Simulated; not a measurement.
# Tl2Br3: further runs on a relaxed guess

This session takes a relaxed cell of Tl2Br3 and sets out to see whether it has a gap, which orbitals make up the states near it and how charge is shared, tighten the relaxation, compute its phonons and see how the gap depends on the functional.

Program: an electronic-structure code. Level of theory: DFT PBE, scalar-relativistic, plane waves, PAW, unless a step names another level. These are calculated values, not measurements.

3 further runs of the same task are left out: 1 that didn't finish, 2 set aside as unsound or not needed.

### Step 1. The starting structure

The structure is cubic, space group Pm-3m (No. 221). Conventional cell: a = 5.806 Å, b = 5.806 Å, c = 5.806 Å, α = 90.00°, β = 90.00°, γ = 90.00°. Tl (site symmetry m-3m) has 6 Br at 2.90 Å as nearest neighbours. Tl (site symmetry m-3m) has 12 Br at 4.11 Å as nearest neighbours. Br (site symmetry 4/mmm) has 6 Tl at 2.90 to 4.11 Å as nearest neighbours.

Coordinates:

```
CELL_PARAMETERS angstrom
5.80645 0.00000 0.00000
0.00000 5.80645 0.00000
0.00000 0.00000 5.80645
ATOMIC_POSITIONS crystal
Tl 0.50000 0.50000 0.50000
Tl 0.00000 0.00000 0.00000
Br 0.00000 0.50000 0.50000
Br 0.50000 0.00000 0.50000
Br 0.50000 0.50000 0.00000
```

The cell was relaxed beforehand at this level, from a generated guess; it is a trial structure. At a tolerance of 0.05 Å it has space group Pm-3m (No. 221); it has 39.15 Å³/atom, an uncorrected energy of -0.64 eV/atom over the elements.

### Step 2. Static run: bands, density of states and charges

The input, input.yaml:

```yaml
crystal:
  lattice:
    - [5.8064499614, 0.0, 0.0]
    - [0.0, 5.8064499614, 0.0]
    - [0.0, 0.0, 5.8064499614]
  atoms:
    - { symbol: Tl, position: [0.5, 0.5, 0.5] }
    - { symbol: Tl, position: [0.0, 0.0, 0.0] }
    - { symbol: Br, position: [0.0, 0.5, 0.5] }
    - { symbol: Br, position: [0.5, 0.0, 0.5] }
    - { symbol: Br, position: [0.5, 0.5, 0.0] }
basis:
  ecutwfc: 420
kpoints:
  mp_grid: { grid: [8, 8, 8] }
  band_path:
    path:
      - [[0.0, 0.0, 0.0], [0.0, 0.5, 0.0], [0.5, 0.5, 0.0], [0.0, 0.0, 0.0], [0.5, 0.5, 0.5], [0.0, 0.5, 0.0]]
      - [[0.5, 0.5, 0.5], [0.5, 0.5, 0.0]]
    npoints: 14
hamiltonian:
  xc: pbe
scf:
  occupations: { method: gaussian, width: 0.1 }
  n_extra_bands: 12
output:
  forces: true
  stress: true
  eigenvalues: true
  populations: true
  dos: { projected: true, de: 0.02, nscf_kmesh: { grid: [10, 10, 10] } }
  bader: true
  write_density: true
  write_potential: true
  elf: true
  volumetric_format: npy
```

Launch:

```sh
> dft run input.yaml --threads 1 --pin off --max-ram 2048MiB --backend cpu --events-out ev --progress --plain --runs-dir out
```

The log of the run:

```text
Warning: RAYON_NUM_THREADS=1 ignored (pool sized by the plan → 1); use --threads N
scf.n_extra_bands = 12 over 24 filled bands (N_el = 47.0): the run solves 36 bands
Engine: dft, aarch64-unknown-linux-gnu
Pseudopotentials: kind: paw
Pseudopotential: Tl, paw, valence charge 13, recommended cutoff 420 eV (normal), Tl.paw
Pseudopotential: Br, paw, valence charge 7, recommended cutoff 420 eV (normal), Br.paw
Functional definition: PBE
  parameter kappa = 0.804
  parameter beta = 0.06672455060314922
  exchange = pbe_x(kappa = kappa, mu = beta*pi^2/3)
  correlation = pbe_c(beta = beta)
Crystal: 5 atoms, lattice volume = 195.764 Å³
Basis set: ecut = 420 eV, 3887 PW (Γ), exchange–correlation on 80×80×80 points (8 copies of the dense FFT grid, shifted against one another)
Bands: 36, of which v1, the nominal top of the filled ones, is band 24 counted from 1 (23 counted from 0)
Symmetry: 48 space group operations
Space group: Pm-3m (ITA 221), of the structure as read, at distance tolerance 5.8e-5 Å
k-points: 35 of 512
Non-local potential: Tl, projectors of the file, l = 0: 2, l = 1: 2, l = 2: 2, l = 3: 1
Non-local potential: Br, projectors of the file, l = 0: 2, l = 1: 2, l = 2: 2
PAW form: soft (Blöchl's): semilocal exchange-correlation on the pseudo side does not see the compensation charge
PAW one-centre angular grid: Tl, 590 points (default); XC on 64 Gauss nodes
PAW one-centre angular grid: Br, 110 points (default); XC on 64 Gauss nodes
Initial density: superposition of atomic densities (neutral atoms: chi_scale 0, normalization atom), corrected by the library's trained network
Initial wavefunctions: pseudopotential atomic-orbital guess
Functional: x = pbe(κ = 0.804, μ = 0.2195149727645171), c = pbe(β = 0.06672455060314922)
SCF iter   1: F=—  HF=-31241.071221 eV  |F-HF|=—  |Δ(HF+E_count)|=         —  Δρ=1.03e-3  dr2=5.02e-3  ethr=1.77e-3  ⟨swp⟩=8.3  Hψ=6438  notcnv=0  defer=47
preconditioner: auto → Kerker (q_TF=auto, 2.151 Å⁻¹)  [metal: Δε(μ)=0.065 eV  Ē_g=13.628 eV  σ=0.100 eV  W_gap=0.34  n_scr=26 (ndim 8)  ℏωp=18.2 eV  f_vac=0.042  D(μ)=1.16/eV (n_scr^D=0)]
SCF iter   2: F=—  HF=-31241.069028 eV  |F-HF|=—  |Δ(HF+E_count)|=   2.19e-3  Δρ=5.48e-4  dr2=2.25e-3  ethr=1.07e-5  ⟨swp⟩=2.6  Hψ=2483  notcnv=0  defer=64
SCF iter   3: F=—  HF=-31241.068565 eV  |F-HF|=—  |Δ(HF+E_count)|=   4.63e-4  Δρ=2.71e-4  dr2=9.59e-4  ethr=4.79e-6  ⟨swp⟩=1.0  Hψ=1069  notcnv=0  defer=64
SCF iter   4: F=—  HF=-31241.068189 eV  |F-HF|=—  |Δ(HF+E_count)|=   3.76e-4  Δρ=1.49e-4  dr2=1.62e-4  ethr=2.04e-6  ⟨swp⟩=2.7  Hψ=1864  notcnv=0  defer=64
SCF iter   5: F=—  HF=-31241.068151 eV  |F-HF|=—  |Δ(HF+E_count)|=   3.86e-5  Δρ=4.29e-5  dr2=7.32e-6  ethr=3.45e-7  ⟨swp⟩=2.2  Hψ=1440  notcnv=0  defer=64
SCF iter   6: F=—  HF=-31241.068129 eV  |F-HF|=—  |Δ(HF+E_count)|=   2.16e-5  Δρ=1.46e-5  dr2=5.73e-7  ethr=1.56e-8  ⟨swp⟩=2.3  Hψ=1706  notcnv=0  defer=64
SCF iter   7: F=-31241.068130 eV  HF=-31241.068130 eV  |F-HF|=2.93e-8  |Δ(HF+E_count)|=   1.10e-6  Δρ=3.64e-6  dr2=3.67e-8  ethr=2.13e-10  ⟨swp⟩=15.7  Hψ=10687  notcnv=0
SCF 1 converged in 7 iterations: F = -31241.068130 eV  dr2 = 3.67e-8
NSCF: frozen V_eff on 86 k-points
NSCF: frozen V_eff on 56 k-points
SCF converged after 7 iterations
Free energy (F): -31241.068130 eV
Harris-Foulkes:  -31241.068130 eV  (|F-HF|=2.93e-8)
Internal energy: -31241.062379 eV  (E = F + TS)
E sigma→0 (E₀):  -31241.065255 eV
Entropy (-TS):   -0.005751 eV (-1.150 meV/atom)
Fermi energy:    3.246660 eV
--- Per-component energies (eV) ---
  E_band       = -211.066184
  E_kinetic    = 1062.964313
  E_local      = -3282.836877  (includes V_loc(G=0)·N_el)
  E_nonlocal   = 846.945542
  E_hartree    = 1166.345664
  E_xc         = -1251.375112
  E_vxc        = -589.774027  (∫ρ·V_xc dr)
  E_paw        = -27069.009479  (= ΣΔE_a)
  E_vpaw       = -581.061213  (= ΣTr[D̂ρ^β])
  E_aug_tail   = 0.000064  (compensation charges beyond the density's cutoff)
  E_ewald      = -2714.096493
  E_smearing   = -0.005751  (= −TS)
  E_closure    = 0.000000  (closes the sum)
  Σ components = -31241.068130   (vs F -31241.068130, Δ=0.00e0)
--- Forces (eV/Å), atoms counted from 1 ---
  atom   1  Tl     0.00000000    -0.00000000     0.00000000
  atom   2  Tl    -0.00000000     0.00000000     0.00000000
  atom   3  Br     0.00000000     0.00000000    -0.00000000
  atom   4  Br    -0.00000000    -0.00000000    -0.00000000
  atom   5  Br     0.00000000     0.00000000     0.00000000
  max |Σ_I F_I| component: 9.91e-29 eV/Å
--- Stress (GPa, compression-positive) ---
        0.001925      -0.000000       0.000000
       -0.000000       0.001925       0.000000
        0.000000       0.000000       0.001925
  P = ⅓ Tr σ = 0.0019 GPa (0.019 kbar)
--- Band table (eV; the first three rows and the last of 35) ---
  k-point 0: bands = ["-11.2101", "-10.8999", "-10.8999", "-8.1769", "-8.1769", "-8.1755", "-8.1755", "-8.1755", "-7.4004", "-7.4004", "-7.4004", "-7.1993", "-7.1993", "-1.9436", "-0.7364", "-0.4990", "-0.4990", "-0.4990", "1.4642", "1.4642", "1.4642", "1.4709", "1.4709", "1.4709", "6.7501", "6.7501", "6.7501", "9.0907", "9.0907", "9.1781", "9.9572", "9.9572", "9.9572", "11.3238", "11.3238", "11.3238"]
  k-point 1: bands = ["-11.1946", "-10.8995", "-10.8969", "-8.1772", "-8.1766", "-8.1756", "-8.1756", "-8.1754", "-7.4014", "-7.4014", "-7.4004", "-7.2435", "-7.1993", "-1.9665", "-1.2634", "-0.4753", "-0.4753", "0.1392", "1.4358", "1.4358", "1.4494", "1.4753", "1.4753", "1.6092", "6.4324", "6.6786", "6.6786", "9.2245", "9.2336", "9.5984", "10.0100", "10.0491", "10.0491", "10.8089", "11.3791", "11.3791"]
  k-point 2: bands = ["-11.1571", "-10.8986", "-10.8885", "-8.1779", "-8.1761", "-8.1761", "-8.1758", "-8.1754", "-7.4038", "-7.4038", "-7.4004", "-7.3512", "-7.1994", "-2.0198", "-1.7091", "-0.4148", "-0.4148", "0.7780", "1.3569", "1.3569", "1.4142", "1.4932", "1.4932", "2.0837", "5.8748", "6.5235", "6.5235", "9.3218", "9.6326", "9.8375", "10.1624", "10.1836", "10.1836", "10.5652", "11.6556", "11.6556"]
  k-point 34: bands = ["-10.8658", "-10.8658", "-10.8658", "-8.1746", "-8.1746", "-8.1729", "-8.1729", "-8.1729", "-7.6073", "-7.6073", "-7.4143", "-7.4143", "-7.4143", "-3.7434", "-1.8912", "0.4800", "0.4800", "0.4800", "1.7187", "1.7187", "1.9619", "1.9619", "1.9619", "5.2348", "6.5478", "6.5478", "6.5478", "6.6439", "6.6439", "6.6439", "10.9573", "10.9573", "10.9573", "11.0690", "12.3366", "12.3366"]
--- Löwdin populations: 5 sites ---
  site symbol       q [e]
     0     Tl     12.8854
     1     Tl     12.4601
     2     Br      7.1886
     3     Br      7.1886
     4     Br      7.1886
  spilling = 0.001885 (of n_electrons = 47.000000)
--- Bader charges: 5 sites ---
  site symbol  charge [e]  shift [e]
     0     Tl      0.8223     0.0000
     1     Tl      0.8173     0.0000
     2     Br     -0.5465     0.0000
     3     Br     -0.5465     0.0000
     4     Br     -0.5465     0.0000
  estimated error of the sums over rays = 3.7e-4 e
```

It took 58 s on 1 thread of Arm Neoverse V2, shared host; peak memory 0.6 GiB.

Per atom:

```csv
atom,Löwdin electrons,Bader charge (e),Bader volume (Å³)
Tl1,12.89,+0.82,23.8
Tl2,12.46,+0.82,43.2
Br3,7.19,-0.55,42.2
Br4,7.19,-0.55,42.2
Br5,7.19,-0.55,42.2
```

From bands.tsv, the levels nearest the Fermi level at the path's corners, in eV from the Fermi level:

```tsv
point	band 20	band 21	band 22	band 23	band 24	band 25	band 26	band 27
Γ	-1.78	-1.78	-1.78	-1.78	-1.78	3.50	3.50	3.50
X	-2.00	-1.88	-1.73	-1.73	-0.05	2.05	3.09	3.09
M	-1.93	-1.93	-1.53	-1.29	1.02	2.67	2.78	2.78
Γ	-1.78	-1.78	-1.78	-1.78	-1.78	3.50	3.50	3.50
R	-1.53	-1.28	-1.28	-1.28	1.99	3.30	3.30	3.30
X	-2.00	-1.88	-1.73	-1.73	-0.05	2.05	3.09	3.09
R	-1.53	-1.28	-1.28	-1.28	1.99	3.30	3.30	3.30
M	-1.93	-1.93	-1.53	-1.29	1.02	2.67	2.78	2.78
```

Counts of states by energy window (eV from the Fermi level), total and by projection:

```csv
from,to,total,Tl 6s,Tl 6p,Br 4p
-7,-6,0.99,0.54,0.01,0.41
-6,-5,2.93,2.37,0.06,0.44
-5,-4,0.08,0.05,0.00,0.02
-4,-3,2.23,0.02,0.48,1.69
-3,-2,6.37,0.20,0.57,5.49
-2,-1,7.64,0.04,0.13,7.39
-1,0,0.79,0.24,0.05,0.47
0,1,0.86,0.31,0.07,0.45
1,2,0.11,0.04,0.01,0.05
2,3,3.72,0.01,3.31,0.24
3,4,2.74,0.00,2.39,0.22
4,5,1.76,0.02,1.27,0.16
5,6,1.62,0.03,1.04,0.24
```

Below -7 eV lie 26 or so more states.

Density in a lattice plane of the grid's cell (edges 5.81 and 5.81 Å, at 0.500 of the third edge), which holds Tl and Br.

Values in e/Å³, 12 rows by 12 columns:
```
0.01 0.01 0.02 0.10 0.45 1.07 0.90 1.07 0.45 0.10 0.02 0.01
0.02 0.02 0.02 0.05 0.17 0.46 0.66 0.46 0.17 0.05 0.02 0.02
0.13 0.10 0.05 0.04 0.09 0.19 0.27 0.19 0.09 0.04 0.05 0.10
0.66 0.45 0.17 0.09 0.16 0.48 0.77 0.48 0.16 0.09 0.17 0.45
1.00 1.07 0.46 0.19 0.48 2.30 4.32 2.30 0.48 0.19 0.46 1.07
0.07 0.90 0.66 0.27 0.77 4.32 9.20 4.32 0.77 0.27 0.66 0.90
1.00 1.07 0.46 0.19 0.48 2.30 4.32 2.30 0.48 0.19 0.46 1.07
0.66 0.45 0.17 0.09 0.16 0.48 0.77 0.48 0.16 0.09 0.17 0.45
0.13 0.10 0.05 0.04 0.09 0.19 0.27 0.19 0.09 0.04 0.05 0.10
0.02 0.02 0.02 0.05 0.17 0.46 0.66 0.46 0.17 0.05 0.02 0.02
0.01 0.01 0.02 0.10 0.45 1.07 0.90 1.07 0.45 0.10 0.02 0.01
0.00 0.01 0.02 0.13 0.66 1.00 0.07 1.00 0.66 0.13 0.02 0.01
```
Columns run along the first of these edges and rows up along the second, over one cell in 12 and 12 even steps from the bottom left corner. Atoms in the plane (fractional): Tl at (0.50, 0.50), Br at (0.00, 0.50), Br at (0.50, 0.00).

ELF in the same plane.

Ten even steps from '0' (0.00) to '9' (0.89):
```
000014799961016999741000
000002589997579998520000
110000257899999875200001
442100013566766531000124
876410001222322210001467
998741001222222210014789
999873112344444321137899
789985223442224432258998
015985223420002432258951
003896324310101342369830
015985223420002432258951
789985223442224432258998
999873112344444321137899
998741001222222210014789
876410001222322210001467
442100013566766531000124
110000257899999875200001
000002589997579998520000
000014799961016999741000
000025899940004999852000
```
Columns run along the first of these edges and rows up along the second, over one cell in 24 and 20 even steps from the bottom left corner. Atoms in the plane (fractional): Tl at (0.50, 0.50), Br at (0.00, 0.50), Br at (0.50, 0.00).

Both are smooth fields of the valence electrons: close to the nuclei they are not physical.

Maxima of ELF outside the ion cores: 0.90 beside Br, off the lines to its neighbours, 0.9 Å from Br.

### Step 3. Changing settings: ecutwfc 44.1 Ry, basis.precision f64, dispersion d4, eigensolver.kind davidson

The input, input.yaml:

```yaml
crystal:
  lattice:
    - [5.8064499614, 0.0, 0.0]
    - [0.0, 5.8064499614, 0.0]
    - [0.0, 0.0, 5.8064499614]
  atoms:
    - { symbol: Tl, position: [0.5, 0.5, 0.5] }
    - { symbol: Tl, position: [0.0, 0.0, 0.0] }
    - { symbol: Br, position: [0.0, 0.5, 0.5] }
    - { symbol: Br, position: [0.5, 0.0, 0.5] }
    - { symbol: Br, position: [0.5, 0.5, 0.0] }
basis:
  ecutwfc: "44.1 Ry"
  precision: f64
kpoints:
  mp_grid: { grid: [8, 8, 8] }
hamiltonian:
  xc: pbe
  dispersion: d4
scf:
  occupations: { method: gaussian, width: 0.1 }
  eigensolver: { kind: davidson }
output:
  forces: true
  eigenvalues: true
  stress: true
```

Launch:

```sh
> dft run input.yaml --threads 1 --pin off --max-ram 2048MiB --backend cpu --events-out ev --progress --plain --runs-dir out
```

The log of the run, cut to the lines that bear on the results:

```text
Warning: RAYON_NUM_THREADS=1 ignored (pool sized by the plan → 1); use --threads N
[...]
[... 4 set-up lines as earlier in the session ...]
[...]
Crystal: 5 atoms, lattice volume = 195.764 Å³
Basis set: ecut = 600.0110667240353 eV, 6619 PW (Γ), exchange–correlation on 96×96×96 points (8 copies of the dense FFT grid, shifted against one another)
Bands: 29, of which v1, the nominal top of the filled ones, is band 24 counted from 1 (23 counted from 0)
[... 2 set-up lines as earlier in the session ...]
k-points: 35 of 512
[...]
the search or the solves at the SCF's close seem to have found levels that the self-consistency loop had missed (the run counts 1). By its estimate they hold under 1e-12 electrons; where the run keeps them, the occupations were computed again with them
[...]
SCF converged after 7 iterations
Free energy (F): -31242.504474 eV
[...]
E sigma→0 (E₀):  -31242.501598 eV
Entropy (-TS):   -0.005751 eV (-1.150 meV/atom)
Fermi energy:    3.246631 eV
[...]
--- Forces (eV/Å), atoms counted from 1 ---
  atom   1  Tl     0.00000000    -0.00000000    -0.00000000
  atom   2  Tl    -0.00000000     0.00000000     0.00000000
  atom   3  Br     0.00000000    -0.00000000     0.00000000
  atom   4  Br     0.00000000    -0.00000000    -0.00000000
  atom   5  Br     0.00000000    -0.00000000     0.00000000
[...]
--- Stress (GPa, compression-positive) ---
       -1.220312       0.000000       0.000000
        0.000000      -1.220312      -0.000000
        0.000000      -0.000000      -1.220312
  P = ⅓ Tr σ = -1.2203 GPa (-12.203 kbar)
--- Band table (eV; the first three rows and the last of 35) ---
[...]
```

Run time: 19 s. Hardware: 1 thread of Arm Neoverse V2, shared host; peak memory 0.55 GiB.

```csv
run,ending,energy change,pressure (GPa),gap (eV),force (eV/Å),cycles,time
step 2,converged,0,0.0,0.00,0.00,7,58 s
variant,converged,-287.3 meV/atom (offset of the dispersion model),-1.2,0.00,0.00,7,19 s
```

Changing the cutoff, arithmetic precision, dispersion term and solver moves the energy by -287.3 meV/atom, and the pressure goes from 0.0 to -1.2 GPa.

### Step 4. A stricter relaxation, on the response runs' mesh and smearing

The input, input.yaml:

```yaml
crystal:
  lattice:
    - [5.8064499614, 0.0, 0.0]
    - [0.0, 5.8064499614, 0.0]
    - [0.0, 0.0, 5.8064499614]
  atoms:
    - { symbol: Tl, position: [0.5, 0.5, 0.5] }
    - { symbol: Tl, position: [0.0, 0.0, 0.0] }
    - { symbol: Br, position: [0.0, 0.5, 0.5] }
    - { symbol: Br, position: [0.5, 0.0, 0.5] }
    - { symbol: Br, position: [0.5, 0.5, 0.0] }
basis:
  ecutwfc: 420
kpoints:
  mp_grid: { grid: [8, 8, 8] }
hamiltonian:
  xc: pbe
scf:
  occupations: { method: fermi_dirac, width: 0.15 }
output:
  forces: true
  stress: true
  eigenvalues: true
relax:
  adjacent_minimum: "off"
  f_tol: 0.001
  max_steps: 60
  cell: { stress_tol: 0.01 }
```

Launch:

```sh
> dft run input.yaml --threads 1 --pin off --max-ram 2048MiB --backend cpu --events-out ev --progress --plain --runs-dir out
```

The log of the run, cut to the lines that bear on the results:

```text
Warning: RAYON_NUM_THREADS=1 ignored (pool sized by the plan → 1); use --threads N
band count auto-derived: 30 (N_el = 47.0; filled up to band 24; 29 by the electrons, moments and atoms)
[...]
[... 4 set-up lines as earlier in the session ...]
[...]
Crystal: 5 atoms, lattice volume = 195.764 Å³
Basis set: ecut = 420 eV, 3887 PW (Γ), exchange–correlation on 80×80×80 points (8 copies of the dense FFT grid, shifted against one another)
Bands: 30, of which v1, the nominal top of the filled ones, is band 24 counted from 1 (23 counted from 0)
[... 2 set-up lines as earlier in the session ...]
k-points: 35 of 512
[...]
        0.000011       0.000000       0.000000
        0.000000       0.000011      -0.000000
        0.000000      -0.000000       0.000011
  P = ⅓ Tr σ = 0.0000 GPa (0.000 kbar)
--- Band table (eV; the first three rows and the last of 35) ---
[...]
--- Relaxed structure (3 steps of the walk, 3 accepted, 1 SCFs on fresh bases) ---
  F+E_penalty+E_count = -31241.10558619 eV   max|allowed force component| = 6.258e-30 eV/Å   (the final SCF, on the basis selected at the relaxed cell)
  cell:  # Å, volume = 196.2377 Å³
    - [5.811132700310759, -1.4444474582904269e-34, 8.024708101613482e-36]
    - [-1.4444474582904269e-34, 5.811132700310759, 8.024708101613482e-36]
    - [7.222237291452134e-35, 8.024708101613482e-36, 5.811132700310759]
  atoms:
    - { symbol: Tl, position: [0.5, 0.5, 0.5] }
    - { symbol: Tl, position: [-3.109575268709646e-37, 7.018138797703864e-39, 8.637709059749512e-39] }
    - { symbol: Br, position: [7.773938207471664e-38, 0.5, 0.5] }
    - { symbol: Br, position: [0.5, -3.7789975093837233e-39, 0.5] }
    - { symbol: Br, position: [0.5, 0.5, -1.2956563614763554e-38] }
```

It took 38 s on 1 thread of Arm Neoverse V2, shared host; peak memory 0.48 GiB.

Relaxation path:

| step | energy from step 1 (eV/cell) | largest force component (eV/Å) | pressure (GPa) | volume (Å³) |
| --- | --- | --- | --- | --- |
| 1 | 0.0000 | 0.0000 | 0.05 | 195.76 |
| 2 | 0.0000 | 0.0000 | 0.02 | 196.00 |
| 3 | 0.0000 | 0.0000 | 0.00 | 196.24 |
| 4 | -0.0001 | 0.0000 | 0.00 | 196.24 |

Step 1 is the start. Step 4 repeats the geometry before it on a plane-wave basis chosen anew for that cell, so its energy need not be comparable with the rows above.

|  | before | after | change |
| --- | --- | --- | --- |
| a (Å) | 5.806 | 5.811 | +0.1 % |
| b (Å) | 5.806 | 5.811 | +0.1 % |
| c (Å) | 5.806 | 5.811 | +0.1 % |
| volume (Å³/atom) | 39.15 | 39.25 | +0.2 % |
| shortest distance (Å) | 2.903 | 2.906 | +0.1 % |
| space group (0.01 Å) | Pm-3m | Pm-3m | same |

Forces and stress were held to the start's 48 operations: a distortion of lower symmetry was not tested.

(Part 1 of 2 ends here.)
